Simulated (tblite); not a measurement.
**GFN2-xTB run of C5ClO5Tc (TcCl(CO)5)**

Aim: the adiabatic singlet–triplet gap of C5ClO5Tc (TcCl(CO)5) at GFN2-xTB, from 2 runs. The job is set up through an ASE script.

The results are computed with tblite 0.8.0.

6 further runs of the same task are left out: 1 that didn't finish, 5 set aside as unsound or not needed.

### Step 1. The molecule

The species is C5ClO5Tc (12 atoms), meant as a singlet with charge 0. As SMILES, `[O+]#[C-]->[Tc]([Cl])(<-[C-]#[O+])(<-[C-]#[O+])(<-[C-]#[O+])<-[C-]#[O+]`. The shape comes from GFN2-xTB, which is rough for such elements, and wasn't checked as a minimum. The run starts from this shape.

Bond lengths: Tc1–Cl2 2.425 Å, Tc1–C3 1.944 Å, C3–O4 1.145 Å, Tc1–C5 1.966 Å, C5–O6 1.133 Å, Tc1–C7 1.968 Å, C7–O8 1.133 Å, Tc1–C9 1.967 Å, C9–O10 1.133 Å, Tc1–C11 1.966 Å, C11–O12 1.133 Å. Some angles: Cl2–Tc1–C3 179.2°, Cl2–Tc1–C5 84.6°, Cl2–Tc1–C7 82.8°, Cl2–Tc1–C9 82.8°, Cl2–Tc1–C11 84.6°, C3–Tc1–C5 96.0°, C3–Tc1–C7 96.6°, C3–Tc1–C9 96.6°, C3–Tc1–C11 96.0°, C5–Tc1–C7 167.4°.

### Step 2. A geometry optimisation at GFN2-xTB

Contents of xtb_job.py:

```python
"""GFN2-xTB geometry optimisation with ASE"""
import json
import numpy as np
from ase import Atom, Atoms
from tblite.ase import TBLite
from ase.units import kcal, mol as mol_
from ase.units import Debye
from ase.optimize import BFGSLineSearch

system = Atoms([
    Atom("Tc", (0.001290, -0.001460, -0.021280)),
    Atom("Cl", (-0.025050, 0.032460, 2.403150)),
    Atom("C", (0.003880, -0.010350, -1.965570)),
    Atom("O", (0.004550, -0.014850, -3.110290)),
    Atom("C", (1.955990, 0.011420, 0.186430)),
    Atom("O", (3.055940, 0.018150, 0.457530)),
    Atom("C", (-1.953380, -0.011420, 0.203030)),
    Atom("O", (-3.046070, -0.014960, 0.501480)),
    Atom("C", (-0.009710, 1.953950, 0.196170)),
    Atom("O", (-0.016830, 3.047700, 0.490210)),
    Atom("C", (0.012110, -1.955650, 0.192380)),
    Atom("O", (0.017280, -3.055000, 0.466750)),
])
start = system.get_positions()

system.calc = TBLite(method="GFN2-xTB", charge=0, spin_polarization=1.0, verbosity=0)
opt = BFGSLineSearch(system, trajectory="opt.traj", logfile="-")
done = opt.run(fmax=0.02, steps=500)
print("converged:", done, "after", opt.nsteps, "steps")
print(f"E: {system.get_potential_energy() / (kcal / mol_):.6f} kcal/mol")
print(f"Dipole: {np.linalg.norm(system.get_dipole_moment()) / Debye:.4f} D")
print("Charges:", np.round(system.get_charges(), 4))
print("Final positions (angstrom):")
for a in system:
    print(f"{a.symbol:<2} {a.x:12.6f} {a.y:12.6f} {a.z:12.6f}")
print(f"largest displacement {np.linalg.norm(system.positions - start, axis=1).max():.4f} angstrom")
json.dump(dict(energy=system.get_potential_energy(), forces=system.get_forces().tolist(), dipole=system.get_dipole_moment().tolist(), charges=system.get_charges().tolist(),
               symbols=system.get_chemical_symbols(), start=start.tolist(), final=system.positions.tolist(), success=bool(done)), open("results.json", "w"))
```

Run with:

```sh
$ python xtb_job.py
```

Log:

```text
Step[ FC]     Time          Energy          fmax
BFGSLineSearch:    0[  0] hh:mm:ss    -1042.618652       0.0158
converged: True after 0 steps
E: -24043.357474 kcal/mol
Dipole: 2.6709 D
Charges: [ 0.0175 -0.4516  0.1554 -0.1177  0.179  -0.081   0.18   -0.0797  0.18
 -0.0796  0.1789 -0.0811]
Final positions (angstrom):
Tc     0.001290    -0.001460    -0.021280
Cl    -0.025050     0.032460     2.403150
C      0.003880    -0.010350    -1.965570
O      0.004550    -0.014850    -3.110290
C      1.955990     0.011420     0.186430
O      3.055940     0.018150     0.457530
C     -1.953380    -0.011420     0.203030
O     -3.046070    -0.014960     0.501480
C     -0.009710     1.953950     0.196170
O     -0.016830     3.047700     0.490210
C      0.012110    -1.955650     0.192380
O      0.017280    -3.055000     0.466750
largest displacement 0.0000 angstrom
```

Run time: 0.87 s. Hardware: 1 thread of Intel Xeon Platinum 8259CL at 2.50GHz (Skylake/Cascade Lake), shared host.

### Step 3. The triplet

Contents of job.py:

```python
import json
import numpy as np
from ase import Atom, Atoms
from tblite.ase import TBLite
from ase.units import Debye
from ase.optimize import BFGSLineSearch

atoms = Atoms([
    Atom("Tc", (0.001290, -0.001460, -0.021280)),
    Atom("Cl", (-0.025050, 0.032460, 2.403150)),
    Atom("C", (0.003880, -0.010350, -1.965570)),
    Atom("O", (0.004550, -0.014850, -3.110290)),
    Atom("C", (1.955990, 0.011420, 0.186430)),
    Atom("O", (3.055940, 0.018150, 0.457530)),
    Atom("C", (-1.953380, -0.011420, 0.203030)),
    Atom("O", (-3.046070, -0.014960, 0.501480)),
    Atom("C", (-0.009710, 1.953950, 0.196170)),
    Atom("O", (-0.016830, 3.047700, 0.490210)),
    Atom("C", (0.012110, -1.955650, 0.192380)),
    Atom("O", (0.017280, -3.055000, 0.466750)),
])
start = atoms.get_positions()

atoms.calc = TBLite(method="GFN2-xTB", multiplicity=3, spin_polarization=1.0, verbosity=0)
opt = BFGSLineSearch(atoms, trajectory="opt.traj", logfile="-")
done = opt.run(fmax=0.02, steps=500)
print("converged:", done, "after", opt.nsteps, "steps")
print(f"E: {atoms.get_potential_energy():.6f} eV")
print(f"Dipole: {np.linalg.norm(atoms.get_dipole_moment()) / Debye:.4f} D")
for a, q in zip(atoms, atoms.get_charges()):
    print(f"{a.symbol}{a.index + 1} {q:+.4f}")
print("Final positions (angstrom):")
for a in atoms:
    print(f"{a.symbol:<2} {a.x:12.6f} {a.y:12.6f} {a.z:12.6f}")
print(f"largest displacement {np.linalg.norm(atoms.positions - start, axis=1).max():.4f} angstrom")
json.dump(dict(energy=atoms.get_potential_energy(), forces=atoms.get_forces().tolist(), dipole=atoms.get_dipole_moment().tolist(), charges=atoms.get_charges().tolist(),
               symbols=atoms.get_chemical_symbols(), start=start.tolist(), final=atoms.positions.tolist(), success=bool(done)), open("results.json", "w"))
```

Run with:

```sh
$ python job.py
```

Log:

```text
Step[ FC]     Time          Energy          fmax
BFGSLineSearch:    0[  0] hh:mm:ss    -1040.140096       1.5270
BFGSLineSearch:    1[  2] hh:mm:ss    -1040.173398       0.5950
BFGSLineSearch:    2[  4] hh:mm:ss    -1040.198639       1.5004
BFGSLineSearch:    3[  6] hh:mm:ss    -1040.214849       0.3269
BFGSLineSearch:    4[  8] hh:mm:ss    -1040.222282       0.1373
BFGSLineSearch:    5[  9] hh:mm:ss    -1040.224254       0.3133
BFGSLineSearch:    6[ 11] hh:mm:ss    -1040.226168       0.3971
BFGSLineSearch:    7[ 12] hh:mm:ss    -1040.237800       0.2426
BFGSLineSearch:    8[ 14] hh:mm:ss    -1040.238771       0.2440
BFGSLineSearch:    9[ 15] hh:mm:ss    -1040.250436       0.3446
BFGSLineSearch:   10[ 16] hh:mm:ss    -1040.255237       0.5719
BFGSLineSearch:   11[ 18] hh:mm:ss    -1040.257606       0.2886
BFGSLineSearch:   12[ 20] hh:mm:ss    -1040.260120       0.1243
BFGSLineSearch:   13[ 22] hh:mm:ss    -1040.260777       0.1094
BFGSLineSearch:   14[ 23] hh:mm:ss    -1040.261473       0.0715
BFGSLineSearch:   15[ 25] hh:mm:ss    -1040.261660       0.0511
BFGSLineSearch:   16[ 26] hh:mm:ss    -1040.261835       0.0533
BFGSLineSearch:   17[ 27] hh:mm:ss    -1040.261958       0.0277
BFGSLineSearch:   18[ 29] hh:mm:ss    -1040.262147       0.0459
BFGSLineSearch:   19[ 31] hh:mm:ss    -1040.262423       0.0320
BFGSLineSearch:   20[ 33] hh:mm:ss    -1040.262617       0.1212
BFGSLineSearch:   21[ 37] hh:mm:ss    -1040.266279       0.3352
BFGSLineSearch:   22[ 39] hh:mm:ss    -1040.266978       0.4307
BFGSLineSearch:   23[ 41] hh:mm:ss    -1040.272167       0.5669
BFGSLineSearch:   24[ 42] hh:mm:ss    -1040.280483       0.4221
BFGSLineSearch:   25[ 44] hh:mm:ss    -1040.288410       0.6249
BFGSLineSearch:   26[ 47] hh:mm:ss    -1040.297043       0.8263
BFGSLineSearch:   27[ 48] hh:mm:ss    -1040.301513       0.6035
BFGSLineSearch:   28[ 49] hh:mm:ss    -1040.308393       0.1839
BFGSLineSearch:   29[ 51] hh:mm:ss    -1040.311929       0.3737
BFGSLineSearch:   30[ 52] hh:mm:ss    -1040.316052       0.3813
BFGSLineSearch:   31[ 53] hh:mm:ss    -1040.318486       0.1104
BFGSLineSearch:   32[ 54] hh:mm:ss    -1040.318915       0.0404
BFGSLineSearch:   33[ 55] hh:mm:ss    -1040.319047       0.0440
BFGSLineSearch:   34[ 56] hh:mm:ss    -1040.319213       0.0853
BFGSLineSearch:   35[ 58] hh:mm:ss    -1040.319464       0.1383
BFGSLineSearch:   36[ 59] hh:mm:ss    -1040.319849       0.0927
BFGSLineSearch:   37[ 61] hh:mm:ss    -1040.321311       0.1403
BFGSLineSearch:   38[ 63] hh:mm:ss    -1040.323248       0.2847
BFGSLineSearch:   39[ 66] hh:mm:ss    -1040.326810       0.3257
BFGSLineSearch:   40[ 69] hh:mm:ss    -1040.333638       0.6426
BFGSLineSearch:   41[ 70] hh:mm:ss    -1040.343619       0.5466
BFGSLineSearch:   42[ 72] hh:mm:ss    -1040.346448       0.8118
BFGSLineSearch:   43[ 74] hh:mm:ss    -1040.360847       1.2027
BFGSLineSearch:   44[ 76] hh:mm:ss    -1040.375229       1.4853
BFGSLineSearch:   45[ 78] hh:mm:ss    -1040.398134       1.1424
BFGSLineSearch:   46[ 79] hh:mm:ss    -1040.414748       1.1231
BFGSLineSearch:   47[ 81] hh:mm:ss    -1040.424710       0.6061
BFGSLineSearch:   48[ 82] hh:mm:ss    -1040.433162       0.3402
BFGSLineSearch:   49[ 83] hh:mm:ss    -1040.437944       0.5619
BFGSLineSearch:   50[ 85] hh:mm:ss    -1040.443413       0.3669
BFGSLineSearch:   51[ 86] hh:mm:ss    -1040.446104       0.2326
BFGSLineSearch:   52[ 87] hh:mm:ss    -1040.447554       0.2957
BFGSLineSearch:   53[ 88] hh:mm:ss    -1040.449788       0.2873
BFGSLineSearch:   54[ 89] hh:mm:ss    -1040.451540       0.1557
BFGSLineSearch:   55[ 90] hh:mm:ss    -1040.453413       0.1558
BFGSLineSearch:   56[ 91] hh:mm:ss    -1040.454660       0.1905
BFGSLineSearch:   57[ 92] hh:mm:ss    -1040.456107       0.1704
BFGSLineSearch:   58[ 93] hh:mm:ss    -1040.457141       0.1393
BFGSLineSearch:   59[ 94] hh:mm:ss    -1040.458279       0.1192
BFGSLineSearch:   60[ 95] hh:mm:ss    -1040.459134       0.1427
BFGSLineSearch:   61[ 96] hh:mm:ss    -1040.459741       0.1437
BFGSLineSearch:   62[ 97] hh:mm:ss    -1040.460233       0.1440
BFGSLineSearch:   63[ 98] hh:mm:ss    -1040.460482       0.0741
BFGSLineSearch:   64[ 99] hh:mm:ss    -1040.460588       0.0473
BFGSLineSearch:   65[100] hh:mm:ss    -1040.460659       0.0321
BFGSLineSearch:   66[101] hh:mm:ss    -1040.460739       0.0318
BFGSLineSearch:   67[102] hh:mm:ss    -1040.460824       0.0567
BFGSLineSearch:   68[103] hh:mm:ss    -1040.460897       0.0388
BFGSLineSearch:   69[104] hh:mm:ss    -1040.460932       0.0265
BFGSLineSearch:   70[105] hh:mm:ss    -1040.460947       0.0140
converged: True after 70 steps
E: -1040.460947 eV
Dipole: 1.4202 D
Tc1 +0.0779
Cl2 -0.2270
C3 +0.1715
O4 -0.0859
C5 +0.1450
O6 -0.1271
C7 +0.1439
O8 -0.1300
C9 +0.1439
O10 -0.1300
C11 +0.1449
O12 -0.1271
Final positions (angstrom):
Tc     0.004976    -0.002774     0.147820
Cl     0.039866     0.016678     2.464876
C     -0.017381    -0.014626    -1.811423
O     -0.024568    -0.020943    -2.952809
C      1.974481    -0.273130     0.187439
O      3.062015    -0.628021     0.279044
C     -1.962551     0.283782     0.241797
O     -3.042109     0.656445     0.362193
C     -0.333173     1.957551     0.206318
O     -0.731504     3.029429     0.312330
C      0.323642    -1.964004     0.226020
O      0.706306    -3.040397     0.336386
largest displacement 0.7367 angstrom
```

Wall time 5.1 s (1 thread of Intel Xeon Platinum 8259CL at 2.50GHz (Skylake/Cascade Lake), shared host).

Steps, from the record of the run:

```tsv
step	energy from the first frame kept (eV)	largest force (eV/Å)
0	0.0000	1.5270
3	-0.0748	0.3269
6	-0.0861	0.3971
9	-0.1103	0.3446
12	-0.1200	0.1243
15	-0.1216	0.0511
18	-0.1221	0.0459
21	-0.1262	0.3352
24	-0.1404	0.4221
27	-0.1614	0.6035
30	-0.1760	0.3813
33	-0.1790	0.0439
36	-0.1798	0.0927
39	-0.1867	0.3257
42	-0.2064	0.8118
45	-0.2580	1.1424
48	-0.2931	0.3402
51	-0.3060	0.2326
54	-0.3114	0.1557
57	-0.3160	0.1704
60	-0.3190	0.1427
63	-0.3204	0.0741
66	-0.3206	0.0318
69	-0.3208	0.0265
70	-0.3209	0.0140
```

After the run. Bond lengths: Tc1–Cl2 2.317 Å, Tc1–C3 1.959 Å, C3–O4 1.141 Å, Tc1–C5 1.988 Å, C5–O6 1.148 Å, Tc1–C7 1.991 Å, C7–O8 1.148 Å, Tc1–C9 1.990 Å, C9–O10 1.148 Å, Tc1–C11 1.988 Å, C11–O12 1.148 Å. Some angles: Cl2–Tc1–C3 179.8°, Cl2–Tc1–C5 88.1°, Cl2–Tc1–C7 88.1°, Cl2–Tc1–C9 88.0°, Cl2–Tc1–C11 88.1°, C3–Tc1–C5 91.7°, C3–Tc1–C7 92.1°, C3–Tc1–C9 91.9°, C3–Tc1–C11 92.0°, C5–Tc1–C7 176.1°.

### Step 4. What came out

At GFN2-xTB:

```
                                                              quantity         value
                                      singlet: total energy at the end  -38.31553 Eh
                                                singlet: dipole moment        2.67 D
                                      triplet: total energy at the end  -38.23623 Eh
                                                triplet: dipole moment        1.42 D
adiabatic energy of the triplet above the singlet (no zero-point term)      2.158 eV
```

**Reading.** The adiabatic energy of the triplet above the singlet (no zero-point term) is 2.16 eV (208 kJ/mol). The optimisation (triplet) took 70 steps and changed the energy by -0.321 eV. Mulliken charges (triplet) run from -0.23 on Cl2 to +0.17 on C3.
